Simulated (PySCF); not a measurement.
# C6H7FO2: runs on many settings, part 2 of 2

PySCF 2.14.0. Atoms count from 0. The steps go on from the part before.

## 6. J couplings: BLYP/6-31G

Job settings and geometry (Å):

```
{"job": {"kind": "j", "xc": "BLYP", "basis": "6-31G", "grid": 0, "scf": {"max_cycle": 67}}, "charge": 0, "multiplicity": 1}
C      1.780371     0.527200    -0.286754
C      0.621589     0.113937     0.622779
C      0.134486    -1.274182     0.212631
O      0.763039    -2.286802     0.318190
C     -1.252906    -1.148418    -0.387376
C     -1.463322     0.326114    -0.590337
O     -2.129381     0.869487    -1.420131
C     -0.589822     1.028637     0.466405
F     -1.308839     1.062408     1.647483
H      2.179308     1.490221     0.021448
H      2.571684    -0.215807    -0.230215
H      1.444804     0.601795    -1.319437
H      0.961342     0.094003     1.661904
H     -1.386195    -1.741817    -1.291659
H     -1.977011    -1.504068     0.352571
H     -0.356744     2.066234     0.211088
```

Level: BLYP/6-31G indirect spin-spin coupling, non-relativistic, gas phase.

What it wrote:

```text
final grid: 14120 points
cycle   1  E = -482.5468750364  dE =  1.557e+00  |g| = 1.349e+00  |ddm| = 4.197e+00
cycle   2  E = -480.0559155881  dE =  2.491e+00  |g| = 3.655e+00  |ddm| = 8.152e+00
cycle   3  E = -482.8613730106  dE = -2.805e+00  |g| = 4.816e-01  |ddm| = 7.058e+00
cycle   4  E = -482.9113351334  dE = -4.996e-02  |g| = 1.969e-01  |ddm| = 7.893e-01
cycle   5  E = -482.9185269656  dE = -7.192e-03  |g| = 6.878e-02  |ddm| = 2.134e-01
cycle   6  E = -482.9194721366  dE = -9.452e-04  |g| = 1.828e-02  |ddm| = 8.254e-02
cycle   7  E = -482.9195315110  dE = -5.937e-05  |g| = 8.042e-03  |ddm| = 2.269e-02
cycle   8  E = -482.9195431894  dE = -1.168e-05  |g| = 3.105e-03  |ddm| = 1.046e-02
cycle   9  E = -482.9195451482  dE = -1.959e-06  |g| = 6.032e-04  |ddm| = 4.053e-03
cycle  10  E = -482.9195452178  dE = -6.967e-08  |g| = 2.214e-04  |ddm| = 9.831e-04
cycle  11  E = -482.9195452302  dE = -1.236e-08  |g| = 4.715e-05  |ddm| = 3.043e-04
cycle  12  E = -482.9195452308  dE = -6.169e-10  |g| = 1.207e-05  |ddm| = 9.601e-05
converged SCF energy = -482.9195452308

Indirect spin-spin couplings (Hz)
  i      j    bonds     total        FC       PSO       DSO        SD
  0 C    8 F    3      5.939     7.351    -1.482    -0.229     0.298
  0 C    9 H    1    149.648   147.871     0.970     0.807         -
  0 C   10 H    1    151.470   149.784     0.869     0.817         -
  0 C   11 H    1    145.576   143.753     0.953     0.870         -
  0 C   12 H    2     -5.952    -6.057     0.148    -0.043         -
  0 C   13 H    4      0.212     0.280     0.082    -0.150         -
  0 C   14 H    4     -0.732    -0.573     0.181    -0.340         -
  0 C   15 H    3      3.700     3.496    -0.000     0.204         -
  1 C    8 F    2     25.756    24.928    -0.125     0.175     0.778
  1 C    9 H    2     -2.888    -2.997     0.084     0.025         -
  1 C   10 H    2     -2.967    -3.157     0.143     0.047         -
  1 C   11 H    2     -2.906    -2.998     0.031     0.060         -
  1 C   12 H    1    165.650   163.570     0.708     1.373         -
  1 C   13 H    3      2.091     2.267     0.116    -0.292         -
  1 C   14 H    3     -0.408    -0.316     0.023    -0.115         -
  1 C   15 H    2      1.856     1.850    -0.044     0.050         -
  2 C    8 F    3     -1.047    -1.445     0.329     0.107    -0.038
  2 C    9 H    3      7.774     7.904     0.167    -0.297         -
  2 C   10 H    3      2.163     2.150    -0.204     0.218         -
  2 C   11 H    3      1.851     1.651    -0.064     0.263         -
  2 C   12 H    2     -4.736    -4.806    -0.145     0.215         -
  2 C   13 H    2     -3.244    -3.081    -0.255     0.092         -
  2 C   14 H    2     -6.584    -6.701    -0.106     0.224         -
  2 C   15 H    3      8.080     8.279     0.077    -0.276         -
  3 O    9 H    4     -0.262    -0.394    -0.048     0.180         -
  3 O   12 H    3     -1.309    -1.679     0.343     0.027         -
  3 O   13 H    3     -0.879    -1.425     0.507     0.039         -
  3 O   14 H    3     -2.061    -2.500     0.345     0.094         -
  4 C    8 F    3     -1.254    -0.902    -0.126     0.051    -0.277
  4 C    9 H    4      0.151     0.286     0.168    -0.302         -
  4 C   12 H    3      0.035     0.151     0.155    -0.271         -
  4 C   13 H    1    162.098   160.021     0.960     1.117         -
  4 C   14 H    1    159.184   156.879     1.128     1.177         -
  4 C   15 H    3      0.388     0.588     0.192    -0.393         -
  5 C    8 F    2      8.435    19.973   -10.438     0.295    -1.395
  5 C   11 H    4      0.249    -0.045    -0.098     0.391         -
  5 C   12 H    3      5.789     5.988     0.061    -0.260         -
  5 C   13 H    2     -3.713    -3.482    -0.306     0.076         -
  5 C   14 H    2     -5.494    -5.586    -0.135     0.227         -
  5 C   15 H    2     -1.555    -1.620    -0.084     0.149         -
  6 O    8 F    3     17.053    -1.816    14.340     0.096     4.433
  6 O   11 H    5     -0.200    -0.080    -0.069    -0.051         -
  6 O   13 H    3     -0.729    -1.332     0.573     0.030         -
  6 O   14 H    3     -2.399    -2.970     0.423     0.148         -
  6 O   15 H    3     -0.614    -0.575    -0.028    -0.011         -
  7 C    8 F    1   -279.927  -332.168    31.053     1.223    19.965
  7 C    9 H    3      1.792     1.681    -0.063     0.174         -
  7 C   10 H    3     12.263    12.379     0.178    -0.293         -
  7 C   11 H    3      3.375     3.118    -0.016     0.273         -
  7 C   12 H    2     -4.120    -4.237    -0.024     0.141         -
  7 C   13 H    3      2.686     2.875     0.136    -0.324         -
  7 C   14 H    3      0.126     0.163    -0.060     0.023         -
  7 C   15 H    1    180.963   179.763    -0.268     1.468         -
  8 F    9 H    4     -0.686    -0.522     0.544    -0.542    -0.166
  8 F   10 H    4      3.504     4.042     0.543    -1.184     0.103
  8 F   11 H    4     -2.514    -1.670     0.143    -1.068     0.082
  8 F   12 H    3     19.843    19.232     0.146     0.847    -0.382
  8 F   13 H    4     -1.334    -0.833     0.989    -1.362    -0.127
  8 F   14 H    4      1.822     1.801    -0.496     0.729    -0.211
  8 F   15 H    2     59.922    54.160     9.482    -0.290    -3.430
  9 H   10 H    2    -17.042   -15.711     0.968    -2.299         -
  9 H   11 H    2    -16.411   -15.158     0.904    -2.157         -
  9 H   12 H    3      6.192     6.158    -0.015     0.049         -
  9 H   13 H    5      0.347     1.041     0.538    -1.233         -
  9 H   14 H    5     -1.256    -0.493     0.656    -1.420         -
  9 H   15 H    4      0.784    -0.086    -0.648     1.519         -
 10 H   11 H    2    -17.366   -16.140     0.868    -2.094         -
 10 H   12 H    3      3.916     3.923     0.066    -0.073         -
 10 H   13 H    5     -0.484    -0.083     0.272    -0.673         -
 10 H   14 H    5     -0.635     0.087     0.586    -1.307         -
 10 H   15 H    4     -0.547     0.183     0.607    -1.336         -
 11 H   12 H    3     14.011    15.451     1.025    -2.465         -
 11 H   13 H    5      0.236     0.087    -0.111     0.260         -
 11 H   14 H    5     -0.663    -0.033     0.575    -1.206         -
 11 H   15 H    4      0.501    -0.021    -0.353     0.875         -
 12 H   13 H    4     -2.570    -1.522     0.821    -1.869         -
 12 H   14 H    4      1.433     1.785     0.311    -0.663         -
 12 H   15 H    3     -0.334     0.171     0.450    -0.955         -
 13 H   14 H    2    -25.494   -24.981     1.072    -1.584         -
 13 H   15 H    4      0.543     1.513     0.735    -1.705         -
 14 H   15 H    4     -1.753    -0.680     0.748    -1.820         -
```

It took 10 s on 1 thread of Arm Neoverse V2, shared host; peak memory 0.37 GiB.

The run ended normally, but its values are not to be used for the molecule: grid level 0 is too coarse. Its HOMO lies at -5.51 eV, against -5.93 eV in step 4 (HCTH407/def2-SVP), a different level, so the two don't compare directly.

## 7. What came out

What follows sums up all 2 parts.

| quantity | value |
| --- | --- |
| 13C shifts against TMS (PBE0/pcSseg-1) | 215.4, 211.3, 100.8, 55.9, 50.0, 15.9 ppm |
| 1H shifts against TMS (PBE0/pcSseg-1, means over atoms taken as alike) | 4.60, 3.66, 2.96, 2.89, 1.14 ppm |
| 17O shifts against H2O (PBE0/pcSseg-1) | 702.0, 666.7 ppm |
| 19F shifts against CFCl3 (PBE0/pcSseg-1) | -200.0 ppm |
| lowest singlet (PBE0/def2-SVPD) | 3.85 eV (322 nm), f = 0.001 |
| brightest single state of those computed | state 4, 5.74 eV, f = 0.009 |
| lowest triplet | 3.31 eV |
| largest coupling of the table (HCTH407/def2-SVP) | 1J(C,F) C7–F8, -292.0 Hz |
| property runs in this session | 5, of which 1 failed and 1 gave unsound results |

In words: Single values in the summary come from the first run of each kind that ended normally (PBE0/pcSseg-1; PBE0/def2-SVPD; HCTH407/def2-SVP), which need not be the best level. The most deshielded hydrogen is H15 (hydrogen on an sp3 CH bonded to F, α to a carbonyl), at 4.60 ppm: its carbon carries F, which withdraws density. The first singlet state (HOMO→LUMO 0.79, HOMO−1→LUMO 0.12) lies at 3.85 eV and is dark; of the 6 states computed, the strongest absorption comes from state 4 at 5.74 eV. The lowest triplet lies 0.54 eV below the lowest singlet (triplets in Tamm-Dancoff, singlets in full TDDFT). In the run at HCTH407/def2-SVP, the largest coupling of the table is C7–F8, -292.0 Hz, of which the Fermi-contact term gives -342.3 Hz. Couplings across rotatable bonds belong to this one conformer; where others are populated, the observed values are averages. Couplings from bases without tight functions are rough.
